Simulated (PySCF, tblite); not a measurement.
# C14H9FO2: NMR shifts, part 2 of 2

tblite 0.8.0 and PySCF 2.14.0. Atoms count from 0. The steps go on from the part before.

## 5. NMR shifts: GIAO KT3/pcSseg-2

Job settings and geometry (Å):

```
{"job": {"kind": "nmr", "xc": "KT3", "basis": "pcSseg-2", "pop": false}, "charge": 0, "multiplicity": 1}
O      4.728780    -2.461226     1.110986
C      4.523748    -1.293692     1.070399
F      5.468742    -0.420910     1.447326
C      3.281973    -0.620001     0.634138
C      3.170153     0.775575     0.600588
C      1.984493     1.359812     0.177329
C      0.891007     0.563890    -0.185199
C     -0.343673     1.258998    -0.679568
O     -0.236131     2.314999    -1.268154
C     -1.684282     0.647569    -0.442221
C     -1.949411    -0.203978     0.638592
C     -3.238626    -0.690382     0.843906
C     -4.266060    -0.340330    -0.030668
C     -4.010797     0.515242    -1.104356
C     -2.729488     1.015958    -1.300365
C      1.013302    -0.831962    -0.159898
C      2.205578    -1.422022     0.240072
H      4.017820     1.392672     0.901094
H      1.880724     2.444805     0.116693
H     -1.153291    -0.466970     1.338101
H     -3.442663    -1.344140     1.694850
H     -5.274163    -0.730593     0.128644
H     -4.817777     0.795679    -1.785180
H     -2.507655     1.704176    -2.118584
H      0.177885    -1.458866    -0.477180
H      2.324292    -2.507192     0.254450
```

With the program's defaults for keys left out, this is: GIAO KT3/pcSseg-2 NMR shielding, non-relativistic, gas phase.

The log of the run:

```text
nearly dependent basis: matrix products in double precision
start: PBE on a coarse grid of 22932 points
cycle   1  E = -788.2325131660  dE =  2.756e+00  |g| = 1.362e+00  |ddm| = 4.420e+00
cycle   2  E = -784.7130879977  dE =  3.519e+00  |g| = 3.793e+00  |ddm| = 8.425e+00
cycle   3  E = -788.1425694621  dE = -3.429e+00  |g| = 1.289e+00  |ddm| = 7.571e+00
cycle   4  E = -788.5812129729  dE = -4.386e-01  |g| = 2.297e-01  |ddm| = 2.103e+00
cycle   5  E = -788.5553743711  dE =  2.584e-02  |g| = 3.748e-01  |ddm| = 6.372e-01
cycle   6  E = -788.5930276099  dE = -3.765e-02  |g| = 8.112e-02  |ddm| = 4.647e-01
cycle   7  E = -788.5945417644  dE = -1.514e-03  |g| = 2.705e-02  |ddm| = 1.097e-01
cycle   8  E = -788.5946614172  dE = -1.197e-04  |g| = 1.688e-02  |ddm| = 4.301e-02
cycle   9  E = -788.5947207580  dE = -5.934e-05  |g| = 4.290e-03  |ddm| = 1.689e-02
final grid: 218140 points
cycle  10  E = -801.5978957807  dE = -5.271e-02  |g| = 2.565e-01  |ddm| = 6.616e+00
cycle  11  E = -801.5355244143  dE =  6.237e-02  |g| = 6.244e-01  |ddm| = 1.003e+00
cycle  12  E = -801.6057296806  dE = -7.021e-02  |g| = 1.200e-01  |ddm| = 8.041e-01
cycle  13  E = -801.6086450197  dE = -2.915e-03  |g| = 1.956e-02  |ddm| = 1.507e-01
cycle  14  E = -801.6086926432  dE = -4.762e-05  |g| = 1.031e-02  |ddm| = 2.899e-02
cycle  15  E = -801.6087126888  dE = -2.005e-05  |g| = 5.429e-03  |ddm| = 1.433e-02
cycle  16  E = -801.6087194104  dE = -6.722e-06  |g| = 1.019e-03  |ddm| = 6.040e-03
cycle  17  E = -801.6087196269  dE = -2.165e-07  |g| = 4.618e-04  |ddm| = 1.674e-03
cycle  18  E = -801.6087196755  dE = -4.854e-08  |g| = 1.472e-04  |ddm| = 5.073e-04
cycle  19  E = -801.6087196806  dE = -5.143e-09  |g| = 5.536e-05  |ddm| = 1.961e-04
converged SCF energy = -801.6087196806

GIAO shielding tensors (ppm)
atom      isotropic    diamagn.    paramagn.     s11        s22        s33       span
  0 O      -63.874     396.600    -460.474   -296.519   -164.085    268.982    565.501
  1 C       24.313     244.480    -220.167    -73.041     41.131    104.849    177.890
  2 F      153.946     466.300    -312.354    -58.148    252.208    267.778    325.927
  3 C       54.949     267.233    -212.284    -34.472     47.666    151.652    186.123
  4 C       51.938     258.391    -206.452    -43.877     30.392    169.300    213.177
  5 C       51.766     262.816    -211.050    -48.250     32.766    170.782    219.032
  6 C       41.139     266.497    -225.358    -47.239     14.368    156.289    203.528
  7 C       -7.680     258.474    -266.155    -83.976    -21.139     82.074    166.050
  8 O     -267.416     399.710    -667.126   -835.883   -308.596    342.231   1178.114
  9 C       47.128     264.694    -217.566    -37.442     20.285    158.542    195.984
 10 C       51.524     268.580    -217.056    -40.445     29.280    165.737    206.181
 11 C       56.310     258.752    -202.442    -45.940     46.315    168.554    214.494
 12 C       50.208     255.254    -205.045    -55.593     38.110    168.108    223.701
 13 C       53.938     255.353    -201.415    -49.612     43.007    168.420    218.032
 14 C       51.978     260.663    -208.685    -50.006     32.164    173.776    223.783
 15 C       52.540     269.879    -217.339    -37.436     29.488    165.569    203.005
 16 C       51.628     264.276    -212.648    -48.866     33.427    170.323    219.189
 17 H       23.200      26.678      -3.478     19.157     22.576     27.867      8.709
 18 H       23.159      33.446     -10.287     19.246     22.687     27.545      8.299
 19 H       23.728      43.190     -19.462     19.184     21.918     30.081     10.896
 20 H       23.979      30.809      -6.830     20.590     23.922     27.425      6.836
 21 H       23.792      22.158       1.635     20.811     23.777     26.790      5.979
 22 H       23.784      23.037       0.747     20.523     24.006     26.823      6.300
 23 H       23.061      32.931      -9.870     19.236     22.542     27.406      8.170
 24 H       23.626      42.645     -19.019     19.292     21.839     29.747     10.455
 25 H       23.072      34.861     -11.789     19.204     22.277     27.735      8.531
```

Wall time 39 s (2 threads of Intel Xeon 6975P-C, shared host); peak memory 1.5 GiB.

## 6. NMR shifts: GIAO PBE0/pcSseg-1 in chloroform

The job, as its differences from that of step 5:

```diff
@@ -1,2 +1,2 @@
-{"job": {"kind": "nmr", "xc": "KT3", "basis": "pcSseg-2", "pop": false}, "charge": 0, "multiplicity": 1}
+{"job": {"kind": "nmr", "xc": "PBE0", "basis": "pcSseg-1", "pop": false, "solvent": "chloroform"}, "charge": 0, "multiplicity": 1}
 O      4.728780    -2.461226     1.110986
```

Method: GIAO PBE0/pcSseg-1 NMR shielding, non-relativistic, IEF-PCM chloroform.

The log of the run:

```text
start: PBE on a coarse grid of 22932 points
cycle   1  E = -787.7407379652  dE =  2.752e+00  |g| = 1.287e+00  |ddm| = 5.519e+00
cycle   2  E = -785.7840326481  dE =  1.957e+00  |g| = 3.247e+00  |ddm| = 5.054e+00
cycle   3  E = -787.9548768182  dE = -2.171e+00  |g| = 6.834e-01  |ddm| = 4.444e+00
cycle   4  E = -788.0552993537  dE = -1.004e-01  |g| = 2.024e-01  |ddm| = 9.752e-01
cycle   5  E = -788.0594132972  dE = -4.114e-03  |g| = 1.362e-01  |ddm| = 2.951e-01
cycle   6  E = -788.0628545424  dE = -3.441e-03  |g| = 5.228e-02  |ddm| = 1.659e-01
cycle   7  E = -788.0633380739  dE = -4.835e-04  |g| = 1.443e-02  |ddm| = 5.136e-02
cycle   8  E = -788.0633756244  dE = -3.755e-05  |g| = 5.363e-03  |ddm| = 1.810e-02
final grid: 218140 points
cycle   9  E = -788.2538816001  dE = -9.772e-03  |g| = 8.920e-02  |ddm| = 6.066e-01
cycle  10  E = -788.2509105528  dE =  2.971e-03  |g| = 1.567e-01  |ddm| = 2.114e-01
cycle  11  E = -788.2555049368  dE = -4.594e-03  |g| = 2.007e-02  |ddm| = 1.564e-01
cycle  12  E = -788.2555765718  dE = -7.164e-05  |g| = 6.111e-03  |ddm| = 2.289e-02
cycle  13  E = -788.2555835841  dE = -7.012e-06  |g| = 1.626e-03  |ddm| = 6.337e-03
cycle  14  E = -788.2555834058  dE =  1.782e-07  |g| = 7.193e-04  |ddm| = 2.206e-03
cycle  15  E = -788.2555831045  dE =  3.013e-07  |g| = 2.426e-04  |ddm| = 8.576e-04
cycle  16  E = -788.2555817245  dE =  1.380e-06  |g| = 5.226e-05  |ddm| = 2.547e-04
converged SCF energy = -788.2555817245

GIAO shielding tensors (ppm)
atom      isotropic    diamagn.    paramagn.     s11        s22        s33       span
  0 O      -77.523     403.576    -481.099   -325.050   -187.245    279.726    604.777
  1 C       19.926     249.703    -229.777    -88.495     45.496    102.778    191.272
  2 F      163.064     473.688    -310.623    -61.727    258.762    292.159    353.886
  3 C       52.349     265.598    -213.249    -44.309     44.834    156.521    200.831
  4 C       46.395     249.758    -203.364    -55.705     17.819    177.069    232.774
  5 C       47.083     248.613    -201.531    -59.269     23.036    177.481    236.750
  6 C       36.483     265.559    -229.076    -60.118      9.662    159.904    220.022
  7 C      -15.590     245.493    -261.084    -97.763    -37.845     88.837    186.599
  8 O     -286.463     400.834    -687.297   -877.453   -337.992    356.057   1233.510
  9 C       44.463     264.054    -219.590    -46.801     17.466    162.724    209.524
 10 C       45.963     253.626    -207.663    -53.177     17.777    173.291    226.468
 11 C       50.945     253.929    -202.984    -58.213     34.222    176.826    235.039
 12 C       43.531     254.240    -210.709    -69.659     23.994    176.258    245.917
 13 C       49.130     254.282    -205.152    -61.012     31.527    176.875    237.886
 14 C       47.476     245.454    -197.977    -61.538     23.883    180.084    241.622
 15 C       46.787     254.132    -207.345    -49.879     16.939    173.301    223.179
 16 C       45.853     255.754    -209.901    -61.646     21.817    177.389    239.035
 17 H       22.737      30.136      -7.399     18.249     22.724     27.238      8.990
 18 H       22.779      32.321      -9.542     18.431     22.662     27.243      8.812
 19 H       23.436      34.398     -10.963     18.607     21.781     29.920     11.314
 20 H       23.488      30.595      -7.107     19.780     23.755     26.930      7.150
 21 H       23.265      27.128      -3.863     20.033     23.686     26.075      6.042
 22 H       23.290      27.122      -3.831     19.727     23.955     26.189      6.461
 23 H       22.760      31.858      -9.099     18.473     22.519     27.287      8.814
 24 H       23.249      34.803     -11.554     18.618     21.615     29.514     10.895
 25 H       22.675      34.130     -11.455     18.336     22.394     27.294      8.958
```

Wall time 14 s (2 threads of Intel Xeon 6975P-C, shared host); peak memory 1.2 GiB.

## 7. Summary of results

The summary covers parts 1 to 2.

| quantity | value |
| --- | --- |
| point group | C1 |
| rotational constants (main isotopes) | 1.32, 0.21, 0.19 GHz |
| 13C shifts against TMS (PBE0/pcSseg-2, means over atoms taken as alike) | 204.4, 167.1, 153.3, 145.9, 143.5, 141.8, 141.8, 141.1, 137.8, 137.7 ppm |
| 1H shifts against TMS (PBE0/pcSseg-2, means over atoms taken as alike) | 8.56, 8.29, 8.29, 7.89, 7.77 ppm |
| 17O shifts against H2O (PBE0/pcSseg-2) | 647.6, 422.3 ppm |
| 19F shifts against CFCl3 (PBE0/pcSseg-2) | 15.3 ppm |
| measured, and computed on the same scale | F2 δ 19.9, 15.3 ppm |

The optimisation took 10 steps and gained 0.085 eV; among the close pairs (by a distance rule), C1–F2 changed most, from 1.368 to 1.340 Å (PBE0/def2-SVP). No frequency check was run at this level, so the end point may be a saddle. C7 (ketone carbonyl carbon) lies farthest downfield among carbon, at 204.4 ppm; low-lying n→π* states of the double bond to the heteroatom give a large paramagnetic term (-275 ppm). At PBE0/pcSseg-2: The largest span, 1309 ppm, is at O8, where the paramagnetic term is -720 ppm. The one measured 19F shift is missed by -4.6 ppm (computed less measured, unscaled). Vibration, temperature and solvent are missing from the calculation, and it holds one conformer, so part of the miss against the measured shifts is not the functional's. NICS(1)zz of -27 ppm above the planar ring from C3 marks a diatropic (aromatic) ring current. NICS(1)zz of -28 ppm above the planar ring from C9 marks a diatropic (aromatic) ring current.
